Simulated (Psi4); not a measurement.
# wB97X-V/def2-SVP (core potential) run of CH3InO (In(CO)H3)

What is the energy change on altering one bond length of CH3InO (In(CO)H3) at wB97X-V/def2-SVP (core potential)? 

Program for the calculation: Psi4 1.11.

**1. Starting point**

The species is CH3InO (6 atoms), meant as a singlet with charge 0. As SMILES, `[H][In]([H])([H])<-[C-]#[O+]`. The shape comes from GFN1-xTB, which is rough for such elements, and wasn't checked as a minimum.

Bond lengths: In1–C2 2.441 Å, C2–O3 1.120 Å, In1–H4 1.701 Å, In1–H5 1.700 Å, In1–H6 1.701 Å. Angles: In1–C2–O3 178.1°, C2–In1–H4 93.1°, C2–In1–H5 94.1°, C2–In1–H6 93.2°, H4–In1–H5 119.8°, H4–In1–H6 119.5°, H5–In1–H6 119.7°.

**2. A single-point energy at wB97X-V/def2-SVP (core potential)**

job.dat reads:

```
memory 1600 MB

molecule {
  0 1
  In    -0.014220    -0.000860    -0.949190
  C      0.011440     0.017450     1.491920
  O      0.045080    -0.004700     2.611200
  H      1.683720     0.000680    -1.058710
  H     -0.869060     1.463800    -1.072380
  H     -0.856960    -1.476380    -1.022840
  units angstrom
  symmetry c1
}

set basis def2-SVP
set puream true
set e_convergence 1e-09
set d_convergence 1e-08
set scf_type pk
set dft_radial_points 99
set dft_spherical_points 590

energy('wb97x-v')
```

Launch:

```bash
$ psi4 -n 1 job.dat job.out
```

job.out:

```text
[...]
    !!!  WARNING: ECP capability is in beta. Please check occupations closely.  !!!
[...]
  Running in c1 symmetry.
[...]
  Nuclear repulsion =  101.357920285658309
[...]
  Multiplicity = 1
[...]
  Nalpha       = 19
  Nbeta        = 19
[...]
    Number of basis functions: 69
[...]
   @RKS iter   1:  -305.01722521614681   -1.73003e+00   4.10084e-03 DIIS/ADIIS
[...]
   @RKS iter  10:  -305.05932941651974   -1.90425e-11   7.06203e-09 DIIS
[...]
    Orbital Energies [Eh]
    ---------------------
    Doubly Occupied:
       1A    -19.380326     2A    -10.455426     3A     -4.765710
       4A     -3.180790     5A     -3.169791     6A     -3.169777
       7A     -1.335552     8A     -0.872318     9A     -0.860931
      10A     -0.860901    11A     -0.858847    12A     -0.858776
      13A     -0.732943    14A     -0.638297    15A     -0.638274
      16A     -0.610368    17A     -0.480284    18A     -0.376345
      19A     -0.376193
[...]
  @RKS Final Energy:  -305.05932941651974
   => Energetics <=
    Nuclear Repulsion Energy =            101.3579202856583095
    One-Electron Energy =                -691.5485484256266773
    Two-Electron Energy =                 306.7418396158818155
    DFT Exchange-Correlation Energy =     -21.7600193819464423
    Empirical Dispersion Energy =           0.0000000000000000
    VV10 Nonlocal Energy =                  0.1494784895132412
    Total Energy =                       -305.0593294165197449
[...]
 Multipole Moments:
 ------------------------------------------------------------------------------------
     Multipole            Electronic (a.u.)      Nuclear  (a.u.)        Total (a.u.)
 ------------------------------------------------------------------------------------
 L = 1.  Multiply by 2.5417464519 to convert [e a0] to [Debye]
 Dipole X            :         -0.5631241            0.5696358            0.0065118
 Dipole Y            :         -0.0487308            0.0586625            0.0099316
 Dipole Z            :        -37.8204478           38.6363226            0.8158748
 Magnitude           :                                                    0.8159612
[...]
```

It took 62 s on 1 thread of AMD EPYC 7R43 (Zen 3), shared host; peak memory 0.85 GiB.

**3. The distorted shape, same level**

ch3ino_ase.py reads:

```python
import numpy as np
from ase.calculators.psi4 import Psi4
from ase import Atoms

atoms = Atoms(['In', 'C', 'O', 'H', 'H', 'H'], positions=[
    [0.413195, -0.733181, -0.887596],
    [0.438855, -0.714871, 1.553514],
    [0.472495, -0.737021, 2.672794],
    [2.111135, -0.731641, -0.997116],
    [-0.869060, 1.463800, -1.072380],
    [-0.429545, -2.208701, -0.961246],
])
calc = Psi4(atoms=atoms, method='wb97x-v', basis='def2-SVP', memory='1600MB', num_threads=1, charge=0, multiplicity=1, label='psi4-calc')
calc.psi4.set_options({'puream': True, 'e_convergence': 1e-09, 'd_convergence': 1e-08, 'scf_type': 'pk', 'dft_radial_points': 99, 'dft_spherical_points': 590})
atoms.calc = calc

print(f'energy: {atoms.get_potential_energy():.6f} eV')
```

Launch:

```bash
$ python ch3ino_ase.py
```

psi4-calc.dat:

```text
[...]
    !!!  WARNING: ECP capability is in beta. Please check occupations closely.  !!!
[...]
  Running in c1 symmetry.
[...]
  Nuclear repulsion =   98.832088081197085
[...]
  Multiplicity = 1
[...]
  Nalpha       = 19
  Nbeta        = 19
[...]
    Number of basis functions: 69
[...]
   @RKS iter   1:  -304.96223513680053   -1.74833e+00   3.76823e-03 ADIIS/DIIS
[...]
   @RKS iter  11:  -304.99711304976546   -5.22959e-12   5.02477e-09 DIIS
[...]
    Orbital Energies [Eh]
    ---------------------
    Doubly Occupied:
       1A    -19.388840     2A    -10.464827     3A     -4.791451
       4A     -3.205757     5A     -3.196890     6A     -3.195005
       7A     -1.343577     8A     -0.895603     9A     -0.885847
      10A     -0.885670    11A     -0.884078    12A     -0.879323
      13A     -0.740566    14A     -0.646110    15A     -0.646005
      16A     -0.616735    17A     -0.483138    18A     -0.394986
      19A     -0.322940
[...]
  @RKS Final Energy:  -304.99711304976546
   => Energetics <=
    Nuclear Repulsion Energy =             98.8320880811970852
    One-Electron Energy =                -685.9212233013645346
    Two-Electron Energy =                 303.6345300240265033
    DFT Exchange-Correlation Energy =     -21.6925084517949891
    Empirical Dispersion Energy =           0.0000000000000000
    VV10 Nonlocal Energy =                  0.1500005981704731
    Total Energy =                       -304.9971130497654599
[...]
 Multipole Moments:
 ------------------------------------------------------------------------------------
     Multipole            Electronic (a.u.)      Nuclear  (a.u.)        Total (a.u.)
 ------------------------------------------------------------------------------------
 L = 1.  Multiply by 2.5417464519 to convert [e a0] to [Debye]
 Dipole X            :          0.4601165           -0.0260810            0.4340355
 Dipole Y            :         -1.8008584            1.0793472           -0.7215112
 Dipole Z            :        -37.6190856           38.5504749            0.9313894
 Magnitude           :                                                    1.2555682
[...]
```

The script printed:

```text
energy: -8299.394180 eV
```

Run time: 68 s. Hardware: 1 thread of AMD EPYC 7R43 (Zen 3), shared host; peak memory 0.83 GiB.

**4. Summary of results**

Level: wB97X-V/def2-SVP (core potential).

| quantity | value |
| --- | --- |
| first shape: total energy | -305.05933 Eh |
| first shape: dipole moment | 2.07 D |
| first shape: HOMO energy | -10.24 eV |
| first shape: LUMO energy | 0.60 eV |
| first shape: HOMO–LUMO gap | 10.83 eV |
| distorted shape: total energy | -304.99711 Eh |
| distorted shape: dipole moment | 3.19 D |
| distorted shape: HOMO energy | -8.79 eV |
| distorted shape: LUMO energy | 0.01 eV |
| distorted shape: HOMO–LUMO gap | 8.79 eV |
| energy change with the In1–H5 bond stretched from 1.700 to 2.550 Å | 1.693 eV |

With the In1–H5 bond stretched from 1.700 to 2.550 Å the energy rises by 1.69 eV (39 kcal/mol). The first shape isn't relaxed at this level, so the change isn't measured from a minimum.
